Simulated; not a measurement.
# PtSeO (2H monolayer (Janus) type, one sheet): from bands to localised orbitals, part 2 of 4

Aim: build maximally localised Wannier functions for PtSeO (2H monolayer (Janus) type, one sheet) from several sets of trial orbitals, and check spreads and centres, and how well the models interpolate the bands. The runs, in order: PBE, anion s p, 6×6×1; PBE, anion s p, 12×12×1; PBE, anion p, 6×6×1; PBE, metal d and anion p, 6×6×1; PBE, metal d and anion p, disentangled, 6×6×1; PBE, metal d, 6×6×1; r2SCAN, anion s p, 6×6×1 (level, trial orbitals, Wannier mesh).

Plane waves, PAW; one sheet in a cell with vacuum, so ε is a mean over the cell's height; no spin-orbit coupling unless a run is so named.

## (3) PBE, anion s p, 12×12×1

input.yaml

```yaml
crystal:
  lattice:
    - [3.9073339289, 0.0, 0.0]
    - [-1.9536669644, 3.3838504435, 0.0]
    - [0.0, 0.0, 29.7059848384]
  atoms:
    - { symbol: Pt, position: [0.3333333333, 0.6666666667, 0.3017785124] }
    - { symbol: O, position: [0.6666666667, 0.3333333333, 0.3340204386] }
    - { symbol: Se, position: [0.6666666667, 0.3333333333, 0.2731088044] }
  periodic: [true, true, false]
kpoints:
  mp_grid: { grid: [6, 6, 1] }
  band_path:
    path:
      - [0, 0, 0]
      - [0.5, 0, 0]
      - [0.3333333333333, 0.3333333333333, 0]
      - [0, 0, 0]
    npoints: 10
hamiltonian:
  xc: pbe
scf:
  occupations: { method: fixed }
  n_extra_bands: 6
output:
  forces: false
  stress: false
  eigenvalues: true
  wannier:
    kmesh: [12, 12, 1]
    projections: [{ species: O, l: s, shell: 2 }, { species: O, l: p, shell: 2 }]
    minimise: true
    write_hr: true
    conv_tol: 1.0e-08
    max_iter: 3000
```

Output, shortened:

```text
scf.n_extra_bands = 6 over 20 filled bands (N_el = 40.0): the run solves 26 bands
[...]
Pseudopotentials: kind: paw
Pseudopotential: Pt, paw, valence charge 18, recommended cutoff 420 eV (normal), Pt.paw
Pseudopotential: O, paw, valence charge 6, recommended cutoff 420 eV (normal), O.paw
Pseudopotential: Se, paw, valence charge 16, recommended cutoff 420 eV (normal), Se.paw
Functional definition: PBE
[...]
SCF converged after 8 iterations
Free energy (F): -18556.317151 eV
[...]
E sigma→0 (E₀):  -18556.317151 eV
Fermi energy:    -5.200021 eV
[...]
--- Band table (eV; the first three rows and the last of 7) ---
[...]
  ° read free of the cell's end (the report's vacuum.weakly_bound_levels)
Wannier search: line search 1 of at most 3000: gauge-dependent spread (as the search counts it) 0.6569169 Å², largest recent change 5.7e-2 Å² and fall left 4.5e-3 Å² against conv_tol 1.0e-8 Å², 0 stops escaped
```

It took 57 s on 1 × NVIDIA H100 80GB HBM3 with 2 threads of AMD EPYC 7R13 (Zen 3), shared host; peak host memory 1.1 GiB.

wannier.win names the bands that the functions span: 10, combinations of 12-20 (counted from 1; 20 are filled). Combinations are drawn from entangled bands, so such a model needn't follow any one band.

The head of wannier.spreads.toml:

```toml
omega_i_ang2 = 9.45341893475802
omega_d_ang2 = 0.00928118632696
omega_od_ang2 = 0.22878419150965182
omega_total_ang2 = 9.691484312594632
least_projectability = 0.5821336779964016
b_vectors_match_mmn = true
n_iter = 22
converged = true
rejected_fitted_steps = 0
```

The functions (centres in Å, on-site energies from the top of the filled bands):

| n | x | y | z | spread (Å²) | on-site (eV) | nearest atoms | distance (Å) |
| --- | --- | --- | --- | --- | --- | --- | --- |
| 1 | 1.576 | 1.346 | 9.648 | 2.384 | -9.216 | O2 | 0.52 |
| 2 | 1.954 | 1.128 | 9.119 | 2.539 | -5.423 | O2 | 0.80 |
| 3 | 2.331 | 1.346 | 9.648 | 2.384 | -9.216 | O2 | 0.52 |
| 4 | 1.954 | 0.692 | 9.648 | 2.384 | -9.216 | O2 | 0.52 |

Along the path each interpolated band stays within 0.00, 0.20, 0.76, 0.82 eV of the nearest computed level, from the lowest band up.

## (4) PBE, anion p, 6×6×1

Edit input.yaml of step 3 so:

```diff
@@ -29,4 +29,4 @@
   wannier:
-    kmesh: [12, 12, 1]
-    projections: [{ species: O, l: s, shell: 2 }, { species: O, l: p, shell: 2 }]
+    kmesh: [6, 6, 1]
+    projections: [{ species: O, l: p, shell: 2 }]
     minimise: true
```

Output, shortened:

```text
scf.n_extra_bands = 6 over 20 filled bands (N_el = 40.0): the run solves 26 bands
[...]
[... 5 set-up lines as earlier in the session ...]
[...]
SCF converged after 8 iterations
Free energy (F): -18556.317151 eV
[...]
E sigma→0 (E₀):  -18556.317151 eV
Fermi energy:    -5.200021 eV
[...]
--- Band table (eV; the first three rows and the last of 7) ---
[...]
  ° read free of the cell's end (the report's vacuum.weakly_bound_levels)
Wannier search: line search 1 of at most 3000: gauge-dependent spread (as the search counts it) 0.1047891 Å², largest recent change 9.0e-3 Å² and fall left 1.7e-6 Å² against conv_tol 1.0e-8 Å², 0 stops escaped
```

Run time: 41 s. Hardware: 1 × NVIDIA H100 80GB HBM3 with 2 threads of AMD EPYC 7R13 (Zen 3), shared host; peak host memory 1.1 GiB.

wannier.win names the bands that the functions span: combinations of 12-20 (counted from 1; 20 are filled). Combinations are drawn from entangled bands, so such a model needn't follow any one band.

The head of wannier.spreads.toml:

```toml
omega_i_ang2 = 7.385867626737834
omega_d_ang2 = 0.013145975207732466
omega_od_ang2 = 0.09163737445279722
omega_total_ang2 = 7.4906509763983635
least_projectability = 0.5517618631618902
b_vectors_match_mmn = true
n_iter = 8
converged = true
rejected_fitted_steps = 0
```

The functions (centres in Å, on-site energies from the top of the filled bands):

| n | x | y | z | spread (Å²) | on-site (eV) | nearest atoms | distance (Å) |
| --- | --- | --- | --- | --- | --- | --- | --- |
| 1 | 1.954 | 1.128 | 9.165 | 2.533 | -5.171 | O2 | 0.76 |
| 2 | 1.954 | 1.249 | 9.711 | 2.479 | -4.104 | O2 | 0.24 |
| 3 | 1.954 | 1.004 | 9.711 | 2.479 | -4.104 | O2 | 0.25 |

Interpolated bands at the corners of the path, eV from the top of the filled bands:

| point | e1 | e2 | e3 |
| --- | --- | --- | --- |
| Γ | -5.39 | -2.10 | -2.10 |
| M | -5.14 | -4.37 | -4.22 |
| K | -5.07 | -4.33 | -3.46 |
| Γ | -5.39 | -2.10 | -2.10 |

Along the path each interpolated band stays within 0.27, 0.78, 0.80 eV of the nearest computed level, from the lowest band up.

## (5) PBE, metal d and anion p, 6×6×1

Edit input.yaml of step 4 so:

```diff
@@ -30,3 +30,3 @@
     kmesh: [6, 6, 1]
-    projections: [{ species: O, l: p, shell: 2 }]
+    projections: [{ species: Pt, l: d, shell: 5 }, { species: O, l: p, shell: 2 }]
     minimise: true
@@ -35 +35,5 @@
     max_iter: 3000
+  write_density: true
+  write_potential: true
+  elf: true
+  volumetric_format: npy
```

Output:

```text
scf.n_extra_bands = 6 over 20 filled bands (N_el = 40.0): the run solves 26 bands
[... 10 set-up lines as earlier in the session ...]
Crystal: 3 atoms, lattice volume = 392.768 Å³
Basis set: ecut = 420 eV, 7791 PW (Γ)
Bands: 26, of which v1, the nominal top of the filled ones, is band 20 counted from 1 (19 counted from 0)
[... 2 set-up lines as earlier in the session ...]
k-points: 7 of 36 (time reversal used)
[... 10 set-up lines as earlier in the session ...]
SCF iter   1: F=—  HF=-18556.307814 eV  |F-HF|=—  |Δ(HF+E_count)|=         —  Δρ=3.24e-3  dr2=3.79e-2  ethr=1.77e-3  ⟨swp⟩=7.1  Hψ=910  notcnv=0  defer=28
preconditioner: auto → Resta (q_TF=auto, 1.864 Å⁻¹)  ε∞=1.7  [insulator: Δε(μ)=1.332 eV  Ē_g=10.148 eV  n_scr=22 (ndim 8)  ℏωp=8.8 eV  f_vac=0.831  ε∞_Penn≈1.7  vacuum switching on, ρ_ref=7.5e-3 e/Å³]
SCF iter   2: F=—  HF=-18556.315604 eV  |F-HF|=—  |Δ(HF+E_count)|=   7.79e-3  Δρ=2.16e-3  dr2=3.51e-2  ethr=9.47e-5  ⟨swp⟩=3.4  Hψ=431  notcnv=0  defer=28
SCF iter   3: F=—  HF=-18556.315436 eV  |F-HF|=—  |Δ(HF+E_count)|=   1.68e-4  Δρ=1.24e-3  dr2=1.18e-2  ethr=8.77e-5  ⟨swp⟩=3.3  Hψ=251  notcnv=0  defer=28
SCF iter   4: F=—  HF=-18556.316687 eV  |F-HF|=—  |Δ(HF+E_count)|=   1.25e-3  Δρ=8.26e-4  dr2=3.03e-3  ethr=2.96e-5  ⟨swp⟩=2.6  Hψ=250  notcnv=0  defer=28
SCF iter   5: F=—  HF=-18556.316823 eV  |F-HF|=—  |Δ(HF+E_count)|=   1.36e-4  Δρ=2.38e-4  dr2=2.19e-4  ethr=7.57e-6  ⟨swp⟩=2.9  Hψ=272  notcnv=0  defer=28
SCF iter   6: F=—  HF=-18556.316860 eV  |F-HF|=—  |Δ(HF+E_count)|=   3.66e-5  Δρ=6.57e-5  dr2=1.75e-5  ethr=5.47e-7  ⟨swp⟩=2.9  Hψ=316  notcnv=0  defer=28
SCF iter   7: F=—  HF=-18556.317150 eV  |F-HF|=—  |Δ(HF+E_count)|=   2.90e-4  Δρ=1.93e-5  dr2=1.40e-6  ethr=4.39e-8  ⟨swp⟩=2.9  Hψ=301  notcnv=0  defer=28
SCF iter   8: F=-18556.317151 eV  HF=-18556.317151 eV  |F-HF|=1.64e-7  |Δ(HF+E_count)|=   1.19e-6  Δρ=5.19e-6  dr2=7.12e-8  ethr=2.50e-10  ⟨swp⟩=19.9  Hψ=1302  notcnv=0
SCF 1 converged in 8 iterations: F = -18556.317151 eV  dr2 = 7.12e-8
NSCF: frozen V_eff on 31 k-points, pencils in batches of 32, up to order 116
NSCF: frozen V_eff on 10 k-points, pencils in batches of 32, up to order 104
the Wannier pass solved 10 of the 36 points of its mesh, and has the states at the others by symmetry: states obtained by the crystal's operations at points that were solved too leave a residual of 3.00e-13 eV (read by the count's bands and the next), within 8.33e-6 eV
NSCF: frozen V_eff on 10 k-points, pencils in batches of 32, up to order 128
the Wannier pass solved 10 of the 36 points of its mesh, and has the states at the others by symmetry: states obtained by the crystal's operations at points that were solved too leave a residual of 5.84e-13 eV (read by the count's bands and the next), within 8.33e-6 eV
WARN: The output density's exchange-correlation potential varies sharply where the density is thin. Do not read a vacuum level from v_tot or v_xc, or from such a field of the output density. On a cell that repeats whose density bears no net charge and no dipole along the vacuum's axis use v_es (v_loc + v_h of the components); under efield.dipole_correction with no amplitude use v_es + v_field, which holds any external_charges[].barrier, or the levels of the report's work_function block, which leave it out; under a non-zero efield.amplitude the vacuum is tilted and has no level; on a cell that repeats and bears such a dipole with no correction it is tilted too, and efield.dipole_correction with no amplitude gives each side of its ramp a level where efield: is served; in a cell that repeats whose density bears a net charge (total_charge, or a fill off its count) it is curved and has none; of a slab under crystal.periodic whose density bears no net charge use v_es, which has a level on each side, short of where the two are joined; of another it falls or rises all the way out and has none; of a slab beside external_charges read slab_vacuum_level instead, which it has where they leave it neutral. The grid or the basis barely resolves most such structure, and the values can differ between equally converged runs; as a rule a tighter scf.convergence.dr2_threshold does not remove it. Where the density itself ripples (under the LDA too) a higher basis.ecutwfc lessens it. The files hold the spikes' plane waves up to the density's cutoff. Files: v_tot_of_output_density and the like, and their columns of v_z.tsv (output.write_potential); v_xc_of_output_density and the like, and their columns of v_comp_z.tsv (output.write_potential_components). Measured: with its Gaussian average of σ = 0.25 Å subtracted twice, the exchange-correlation potential is over 0.1 eV at 1115 of the grid points where the equally averaged density (valence and model cores) is under 1e-3 e/Å³, and 0.873 eV at the most among them, at an averaged density of 5.7e-4 e/Å³. The input density's (outcome.potential() and, of a run that writes arrays, v_tot and v_xc) is over 0.1 eV, so measured, at 1138 points of its own thin density, 0.915 eV at the most. See output.write_potential in the manual, Limitations
SCF converged after 8 iterations
Free energy (F): -18556.317151 eV
Harris-Foulkes:  -18556.317151 eV  (|F-HF|=1.64e-7)
Internal energy: -18556.317151 eV  (E = F + TS)
E sigma→0 (E₀):  -18556.317151 eV
Fermi energy:    -5.200021 eV
--- Per-component energies (eV) ---
  E_band       = -1336.711315
  E_kinetic    = 929.085505
  E_local      = -76468.245762  (includes V_loc(G=0)·N_el)
  E_nonlocal   = -341.425835
  E_hartree    = 37573.221667
  E_xc         = -437.243297
  E_vxc        = -491.699395  (∫ρ·V_xc dr)
  E_paw        = -11526.388088  (= ΣΔE_a)
  E_vpaw       = -110.890121  (= ΣTr[D̂ρ^β])
  E_aug_tail   = 0.001832  (compensation charges beyond the density's cutoff)
  E_ewald      = 31714.676828
  E_smearing   = -0.000000  (= −TS)
  E_closure    = -0.000000  (closes the sum)
  Σ components = -18556.317151   (vs F -18556.317151, Δ=0.00e0)
--- Band table (eV; the first three rows and the last of 7) ---
  k-point 0: bands = ["-103.0527", "-57.3752", "-57.3752", "-57.2776", "-54.6220", "-54.6033", "-54.6033", "-54.5704", "-54.5704", "-24.9155", "-18.5370", "-11.4887", "-11.4887", "-10.8476", "-8.5884", "-8.5884", "-6.8749", "-5.6775", "-5.6775", "-5.4088", "-3.3215", "-3.3215", "-2.5018 (-2.5017°)", "-1.0061", "-0.3077", "0.2308"]
  k-point 1: bands = ["-103.0527", "-57.3759", "-57.3753", "-57.2775", "-54.6221", "-54.6037", "-54.6031", "-54.5713", "-54.5709", "-24.8652", "-18.4758", "-11.7055", "-11.2974", "-10.7145", "-8.7402", "-8.5460", "-6.8849", "-6.2634", "-5.7754", "-5.2000", "-3.8254", "-3.5697", "-1.9198 (-1.9199°)", "-0.6419", "0.0253", "0.7542"]
  k-point 2: bands = ["-103.0526", "-57.3773", "-57.3756", "-57.2772", "-54.6223", "-54.6047", "-54.6028", "-54.5730", "-54.5719", "-24.7648", "-18.3409", "-12.0083", "-10.8450", "-10.4567", "-8.9913", "-8.4833", "-7.2124", "-7.0405", "-6.3254", "-5.6604", "-3.6846", "-3.4953", "-0.9390 (-0.9390°)", "0.2169 (0.1990°)", "0.6669", "1.1670"]
  k-point 6: bands = ["-103.0526", "-57.3776", "-57.3765", "-57.2770", "-54.6224", "-54.6057", "-54.6023", "-54.5736", "-54.5734", "-24.6906", "-18.2299", "-11.7716", "-10.8464", "-10.2646", "-9.4580", "-8.2733", "-7.4974", "-7.1160", "-6.9161", "-6.8749", "-3.7250", "-2.2830", "-0.0741", "1.5473 (1.5473°)", "1.8959", "2.8669"]
  ° read free of the cell's end (the report's vacuum.weakly_bound_levels)
Wannier search: line search 1 of at most 3000: gauge-dependent spread (as the search counts it) 0.6101309 Å², largest recent change 2.0e-1 Å² and fall left 1.8e-4 Å² against conv_tol 1.0e-8 Å², 0 stops escaped
```

Run time: 49 s. Hardware: 1 × NVIDIA H100 80GB HBM3 with 2 threads of AMD EPYC 7R13 (Zen 3), shared host; peak host memory 1.1 GiB.

wannier.win names the bands that the functions span: combinations of 12-21 (counted from 1; 20 are filled). Combinations are drawn from entangled bands, so such a model needn't follow any one band.

The head of wannier.spreads.toml:

```toml
omega_i_ang2 = 12.023392087942455
omega_d_ang2 = 0.03770233636127068
omega_od_ang2 = 0.5391091084342384
omega_total_ang2 = 12.600203532737964
least_projectability = 0.48569710497553675
b_vectors_match_mmn = true
n_iter = 84
converged = true
rejected_fitted_steps = 0
```

The functions (centres in Å, on-site energies from the top of the filled bands):

| n | x | y | z | spread (Å²) | on-site (eV) | nearest atoms | distance (Å) |
| --- | --- | --- | --- | --- | --- | --- | --- |
| 1 | 0.010 | 2.257 | 8.884 | 1.169 | -2.313 | Pt1 | 0.08 |
| 2 | -0.040 | 2.116 | 8.837 | 2.027 | -3.125 | Pt1 | 0.19 |
| 3 | 0.035 | 2.402 | 8.837 | 2.017 | -3.115 | Pt1 | 0.20 |
| 4 | 0.027 | 2.160 | 8.890 | 1.368 | -2.425 | Pt1 | 0.12 |
| 5 | -0.033 | 2.346 | 8.890 | 1.370 | -2.422 | Pt1 | 0.12 |
| 6 | 1.954 | 1.128 | 9.273 | 2.135 | -4.823 | O2 | 0.65 |
| 7 | 1.906 | 1.141 | 9.823 | 1.257 | -3.301 | O2 | 0.11 |
| 8 | 2.001 | 1.115 | 9.822 | 1.257 | -3.300 | O2 | 0.11 |

The largest hoppings ⟨m, 0|H|n, R⟩, one of each Hermitian pair (signs follow the phases of the functions):

| m | n | R | distance (Å) | t (eV) |
| --- | --- | --- | --- | --- |
| 5 | 7 | 0 0 0 | 2.47 | -0.851 |
| 4 | 8 | 0 1 0 | 2.52 | -0.747 |
| 8 | 4 | 1 0 0 | 2.39 | -0.698 |
| 8 | 5 | 1 0 0 | 2.43 | -0.595 |
| 1 | 6 | 0 1 0 | 2.29 | -0.552 |
| 7 | 5 | 1 0 0 | 2.49 | -0.531 |
| 1 | 6 | 0 0 0 | 2.28 | -0.520 |
| 4 | 7 | 0 1 0 | 2.54 | 0.513 |
| 2 | 2 | 1 0 0 | 3.91 | -0.463 |
| 6 | 1 | 1 0 0 | 2.30 | -0.445 |
| 4 | 7 | 0 0 0 | 2.33 | 0.424 |
| 5 | 7 | 0 1 0 | 2.37 | -0.423 |
| 3 | 3 | 0 1 0 | 3.91 | -0.411 |
| 7 | 3 | 1 0 0 | 2.59 | 0.405 |

Interpolated bands at the corners of the path, eV from the top of the filled bands:

| point | e1 | e2 | e3 | e4 | e5 | e6 | e7 | e8 |
| --- | --- | --- | --- | --- | --- | --- | --- | --- |
| Γ | -6.30 | -6.30 | -5.65 | -3.39 | -3.39 | -1.68 | -0.48 | -0.48 |
| M | -5.16 | -4.08 | -3.59 | -3.39 | -2.50 | -2.09 | -1.52 | -1.38 |
| K | -5.07 | -4.27 | -3.09 | -2.87 | -2.06 | -1.72 | -1.68 | -1.17 |
| Γ | -6.30 | -6.30 | -5.65 | -3.39 | -3.39 | -1.68 | -0.48 | -0.48 |

Along the path each interpolated band stays within 0.22, 0.68, 0.60, 0.47, 0.49, 0.19, 0.29, 0.52 eV of the nearest computed level, from the lowest band up.

(Continued in part 3 of 4.)
